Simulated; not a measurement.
# AlAu: a trial structure relaxed

Where does this trial cell of AlAu go when cell and atoms are let free?

Program: an electronic-structure code. Level of theory: DFT PBE, scalar-relativistic, plane waves, PAW. These are calculated values, not measurements.

## (1) The structure to begin with

Symmetry: Fd-3m, No. 227, cubic system. Conventional cell: a = 7.921 Å, b = 7.921 Å, c = 7.921 Å, α = 90.00°, β = 90.00°, γ = 90.00°. Al (site symmetry -43m) is surrounded by 4 Al at 3.43 Å and 4 Au at 3.43 Å. Around Au (site symmetry -43m) lie 4 Al at 3.43 Å and 4 Au at 3.43 Å.

Coordinates:

```xyz
4
Lattice="0.0000 3.9604 3.9604 3.9604 0.0000 3.9604 3.9604 3.9604 0.0000" Properties=species:S:1:pos:R:3 pbc="T T T"
Al    5.9406    5.9406    5.9406
Al    3.9604    3.9604    3.9604
Au    1.9802    1.9802    1.9802
Au    0.0000    0.0000    0.0000
```

A structure generator made this guess: ordered superstructure of bcc (Fd-3m, No. 227). The dimensions are guesses.

## (2) The guess as it stands, on a coarse mesh

input.yaml reads:

```yaml
crystal:
  lattice:
    - [0.0, 3.96040831, 3.96040831]
    - [3.96040831, 0.0, 3.96040831]
    - [3.96040831, 3.96040831, 0.0]
  atoms:
    - { symbol: Al, position: [0.75, 0.75, 0.75] }
    - { symbol: Al, position: [0.5, 0.5, 0.5] }
    - { symbol: Au, position: [0.25, 0.25, 0.25] }
    - { symbol: Au, position: [0.0, 0.0, 0.0] }
basis:
  ecutwfc: 420
kpoints:
  mp_grid: { grid: [4, 4, 4] }
hamiltonian:
  xc: pbe
scf:
  occupations: { method: gaussian, width: 0.1 }
  lower_state_search: "off"
output:
  forces: true
  stress: true
  eigenvalues: true
```

On the command line:

```sh
$ dft run input.yaml --threads 1 --pin off --max-ram 2048MiB --backend cpu --events-out ev --progress --plain --runs-dir out
```

The program printed, shortened:

```text
Warning: RAYON_NUM_THREADS=1 ignored (pool sized by the plan → 1); use --threads N
[...]
Pseudopotentials: kind: paw
Pseudopotential: Al, paw, valence charge 3, recommended cutoff 420 eV (normal), Al.paw
Pseudopotential: Au, paw, valence charge 19, recommended cutoff 420 eV (normal), Au.paw
Functional definition: PBE
[...]
Crystal: 4 atoms, lattice volume = 124.237 Å³
Basis set: ecut = 420 eV, 2421 PW (Γ), exchange–correlation on 80×80×80 points (8 copies of the dense FFT grid, shifted against one another)
Bands: 27, of which v1, the nominal top of the filled ones, is band 22 counted from 1 (21 counted from 0)
Symmetry: 48 space group operations
Space group: Fd-3m (ITA 227), of the structure as read, at distance tolerance 5.0e-5 Å
[...]
SCF converged after 6 iterations
Free energy (F): -27370.162444 eV
[...]
E sigma→0 (E₀):  -27370.151777 eV
Entropy (-TS):   -0.021334 eV (-5.334 meV/atom)
Fermi energy:    5.539499 eV
[...]
--- Forces (eV/Å), atoms counted from 1 ---
  atom   1  Al     0.00000000    -0.00000000     0.00000000
  atom   2  Al     0.00000000    -0.00000000     0.00000000
  atom   3  Au    -0.00000000     0.00000000    -0.00000000
  atom   4  Au    -0.00000000     0.00000000     0.00000000
[...]
--- Stress (GPa, compression-positive) ---
      -10.252042      -0.000000       0.000000
        0.000000     -10.252042       0.000000
       -0.000000      -0.000000     -10.252042
  P = ⅓ Tr σ = -10.2520 GPa (-102.520 kbar)
--- Band table (eV; the first three rows and the last of 8) ---
[... band rows left out ...]
[...]
```

It took 1.7 s on 1 thread of AMD EPYC 7R43 (Zen 3), shared host; peak memory 0.42 GiB.

The probe gives pressure -10.3 GPa, largest force 0.00 eV/Å, gap on this mesh none (metal). A cheap, loose relaxation comes first.

[end of part 1 of 3]
